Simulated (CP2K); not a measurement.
# C2H5Ge (SMILES C=[CH][GeH2]): IPEA1-xTB

Aim: the energy change on altering one bond length of C2H5Ge at IPEA1-xTB, from 2 runs. The job is set up through an ASE script.

The calculation is run with CP2K 2026.2.

3 further runs of the same task are left out: 1 that didn't finish, 2 set aside as unsound or not needed.

## Step 1: The system as given

The species is C2H5Ge (8 atoms), meant as a doublet with charge 0. SMILES: `C=[CH][GeH2]`. The shape is that of a PBE0-D4/def2-TZVP optimisation.

Bond lengths: C1–C2 1.334 Å, C2–Ge3 1.920 Å, C1–H4 1.086 Å, C1–H5 1.086 Å, C2–H6 1.088 Å, Ge3–H7 1.542 Å, Ge3–H8 1.541 Å. Angles: C1–C2–Ge3 123.7°, C1–C2–H6 118.9°, Ge3–C2–H6 117.3°, C2–C1–H4 121.8°, C2–C1–H5 122.0°, C2–Ge3–H7 111.3°, C2–Ge3–H8 112.6°, H4–C1–H5 116.2°, H7–Ge3–H8 112.0°.

## Step 2: Energy and forces at IPEA1-xTB

Input file molecule.xyz:

```xyz
8

C     -0.562400     1.104100    -0.571700
C     -0.575500     0.045900     0.240700
Ge     0.997800    -0.936200     0.736800
H     -1.466900     1.660800    -0.800200
H      0.348900     1.453200    -1.048800
H     -1.514500    -0.250800     0.702400
H      2.146200    -0.697600    -0.264000
H      0.718400    -2.436500     0.948900
```

Input file calc.py:

```python
import numpy as np
from ase.io import read
from ase.calculators.cp2k import CP2K

atoms = read("molecule.xyz")
atoms.set_cell([11.7, 12.1, 10.0])
atoms.center()
cp2k_input = """
&FORCE_EVAL
   METHOD Quickstep
   &DFT
      CHARGE 0
      MULTIPLICITY 2
      LSD T
      ! Quickstep
      &QS
         METHOD XTB
         EPS_DEFAULT 1.0E-10
         &XTB
            GFN_TYPE TBLITE
            &TBLITE
               METHOD IPEA1
            &END TBLITE
            CHECK_ATOMIC_CHARGES F
         &END XTB
      &END QS
      ! cluster boundary conditions
      &POISSON
         PERIODIC NONE
         POISSON_SOLVER ANALYTIC
      &END POISSON
      ! self-consistent field
      &SCF
         SCF_GUESS ATOMIC
         EPS_SCF 1.0E-07
         MAX_SCF 150
         ADDED_MOS 2
         &DIAGONALIZATION
            ALGORITHM STANDARD
         &END DIAGONALIZATION
         &MIXING
            METHOD DIRECT_P_MIXING
            ALPHA 0.4
         &END MIXING
      &END SCF
      ! extra output
      &PRINT
         &MOMENTS
            PERIODIC F
            REFERENCE COM
            MAX_MOMENT 1
         &END MOMENTS
         &MO ON
            ENERGIES T
            OCCUPATION_NUMBERS T
            NDIGITS 6
            &EACH
               QS_SCF 0
            &END EACH
            ADD_LAST NUMERIC
         &END MO
         &HIRSHFELD OFF
         &END HIRSHFELD
      &END PRINT
   &END DFT
   &SUBSYS
   &END SUBSYS
&END FORCE_EVAL
"""
calc = CP2K(command="cp2k.psmp -s", label="mol", inp=cp2k_input, basis_set=None, basis_set_file=None, potential_file=None, pseudo_potential=None, xc=None, cutoff=None, max_scf=None, charge=None, uks=False,
            force_eval_method=None, print_level="LOW", poisson_solver=None, stress_tensor=False)
atoms.calc = calc
e = atoms.get_potential_energy()
f = atoms.get_forces()
print(f"energy = {e:.6f} eV")
print("forces (eV/angstrom):")
for s, v in zip(atoms.get_chemical_symbols(), f):
    print(f"{s:2s} {v[0]:10.5f} {v[1]:10.5f} {v[2]:10.5f}")
```

Command:

```bash
$ OMP_NUM_THREADS=1 python calc.py
```

What it wrote:

```text
energy = -264.932439 eV
forces (eV/angstrom):
C    -0.08209    0.82310   -0.52048
C    -0.03780   -0.97937    0.24971
Ge    0.88468   -0.38492    0.29878
H     0.14422    0.04763   -0.09836
H    -0.00242    0.15032   -0.11522
H    -0.32455   -0.03926    0.24326
H    -0.81898   -0.45011    0.45420
H     0.23694    0.83260   -0.51188
```

mol.out, shortened:

```text
CP2K| version string:                                       CP2K version 2026.2
[...]
 GLOBAL| Method name                                                        CP2K
[...]
 GLOBAL| Run type                                                   ENERGY_FORCE
[...]
 *** WARNING in qs_kind_types.F:2330 :: Information provided in the input ***
 *** file regarding BASIS for KIND <C> will be ignored!                   ***
 *** WARNING in qs_kind_types.F:2330 :: Information provided in the input ***
 *** file regarding BASIS for KIND <Ge> will be ignored!                  ***
 *** WARNING in qs_kind_types.F:2330 :: Information provided in the input ***
 *** file regarding BASIS for KIND <H> will be ignored!                   ***
[...]
                             - Atoms:                                          8
[...]
                             - Spherical basis functions:                     29
[...]
 Number of electrons:                                                          9
[...]
  *** SCF run converged in    16 steps ***
[...]
  Fermi energy:                                                -0.38951443367206
[...]
 TB_DIPOLE| Moment [Debye]         -2.01561697       1.76502373      -1.34888355
 TB_DIPOLE| Derivative [a.u.]       0.00000000       0.00000000       0.00000000
[...]
 ENERGY| Total FORCE_EVAL ( QS ) energy [hartree]             -9.736088403162160
[...]
```

Run time: 1.5 s. Hardware: 1 thread of Intel Xeon 6975P-C (Granite Rapids), shared host; peak memory 0.19 GiB.

## Step 3: The distorted shape, same level

Input file molecule.xyz:

```xyz
8

C     -0.877022     1.300496    -0.670908
C     -0.890122     0.242296     0.141492
Ge     0.997800    -0.936200     0.736800
H     -1.781522     1.857196    -0.899408
H      0.034278     1.649596    -1.148008
H     -1.829122    -0.054404     0.603192
H      2.146200    -0.697600    -0.264000
H      0.718400    -2.436500     0.948900
```

Input file run.py:

```python
import numpy as np
from ase.io import read
from ase.calculators.cp2k import CP2K

atoms = read("molecule.xyz")
atoms.set_cell([12.0, 12.3, 10.1])
atoms.center()
template = """
&FORCE_EVAL
  METHOD QS
  &DFT
    CHARGE 0
    MULTIPLICITY 2
    UKS T
    &QS
      METHOD XTB
      EPS_DEFAULT 1.0E-10
      &XTB
        GFN_TYPE TBLITE
        &TBLITE
          METHOD IPEA1
        &END TBLITE
        CHECK_ATOMIC_CHARGES F
      &END XTB
    &END QS
    &POISSON
      PERIODIC NONE
      POISSON_SOLVER ANALYTIC
    &END POISSON
    &SCF
      SCF_GUESS ATOMIC
      EPS_SCF 1.0E-07
      MAX_SCF 150
      ADDED_MOS 2
      &DIAGONALIZATION
        ALGORITHM STANDARD
      &END DIAGONALIZATION
      &MIXING
        METHOD DIRECT_P_MIXING
        ALPHA 0.4
      &END MIXING
    &END SCF
    &PRINT
      &MOMENTS
        PERIODIC F
        REFERENCE COM
        MAX_MOMENT 1
      &END MOMENTS
      &MO ON
        ENERGIES T
        OCCUPATION_NUMBERS T
        NDIGITS 6
        &EACH
          QS_SCF 0
        &END EACH
        ADD_LAST NUMERIC
      &END MO
      &HIRSHFELD OFF
      &END HIRSHFELD
    &END PRINT
  &END DFT
  &SUBSYS
  &END SUBSYS
&END FORCE_EVAL
"""
cp2k = CP2K(command="cp2k.psmp -s", label="mol", inp=template, basis_set=None, basis_set_file=None, potential_file=None, pseudo_potential=None, xc=None, cutoff=None, max_scf=None, charge=None, uks=False,
            force_eval_method=None, print_level="LOW", poisson_solver=None, stress_tensor=False)
atoms.calc = cp2k
e = atoms.get_potential_energy()
f = atoms.get_forces()
print(f"energy = {e:.6f} eV")
print("forces (eV/angstrom):")
for s, v in zip(atoms.get_chemical_symbols(), f):
    print(f"{s:2s} {v[0]:10.5f} {v[1]:10.5f} {v[2]:10.5f}")
```

Command:

```bash
$ OMP_NUM_THREADS=1 python run.py
```

What it wrote:

```text
energy = -263.959636 eV
forces (eV/angstrom):
C     0.52295   -0.34678    0.18042
C     2.62967   -1.79107    0.58467
Ge   -2.45276    1.86661   -0.56158
H     0.09764   -0.02540   -0.04377
H    -0.07009    0.17819   -0.11654
H     0.08529   -0.29225    0.25454
H    -0.93493   -0.42926    0.32598
H     0.12223    0.83996   -0.62370
```

mol.out, shortened:

```text
CP2K| version string:                                       CP2K version 2026.2
[...]
 GLOBAL| Method name                                                        CP2K
[...]
 GLOBAL| Run type                                                   ENERGY_FORCE
[...]
 *** WARNING in qs_kind_types.F:2330 :: Information provided in the input ***
 *** file regarding BASIS for KIND <C> will be ignored!                   ***
 *** WARNING in qs_kind_types.F:2330 :: Information provided in the input ***
 *** file regarding BASIS for KIND <Ge> will be ignored!                  ***
 *** WARNING in qs_kind_types.F:2330 :: Information provided in the input ***
 *** file regarding BASIS for KIND <H> will be ignored!                   ***
[...]
                             - Atoms:                                          8
[...]
                             - Spherical basis functions:                     29
[...]
 Number of electrons:                                                          9
[...]
  *** SCF run converged in    16 steps ***
[...]
  Fermi energy:                                                -0.39716230728670
[...]
 TB_DIPOLE| Moment [Debye]         -1.92180121       1.60034230      -1.25764421
 TB_DIPOLE| Derivative [a.u.]       0.00000000       0.00000000       0.00000000
[...]
 ENERGY| Total FORCE_EVAL ( QS ) energy [hartree]             -9.700338548337919
[...]
```

It took 1.4 s on 1 thread of Intel Xeon 6975P-C (Granite Rapids), shared host; peak memory 0.19 GiB.

## Step 4: What came out

Level: IPEA1-xTB.

| quantity | value |
| --- | --- |
| first shape: total energy | -9.73609 Eh |
| first shape: dipole moment (from atomic charges alone) | 3.00 D |
| first shape: HOMO energy (highest over α and β) | -10.82 eV |
| first shape: LUMO energy (lowest over α and β) | -10.38 eV |
| distorted shape: total energy | -9.70034 Eh |
| distorted shape: dipole moment (from atomic charges alone) | 2.80 D |
| distorted shape: HOMO energy (highest over α and β) | -11.03 eV |
| distorted shape: LUMO energy (lowest over α and β) | -10.58 eV |
| energy change with the C2–Ge3 bond stretched from 1.920 to 2.304 Å | 0.973 eV |

What this shows: With the C2–Ge3 bond stretched from 1.920 to 2.304 Å the energy rises by 0.97 eV (93.9 kJ/mol). The first shape isn't relaxed at this level, so the change isn't measured from a minimum. The dipole (first shape) comes from point charges on the atoms alone, without atomic dipoles, so it is partial. The dipole (distorted shape) comes from point charges on the atoms alone, without atomic dipoles, so it is partial.
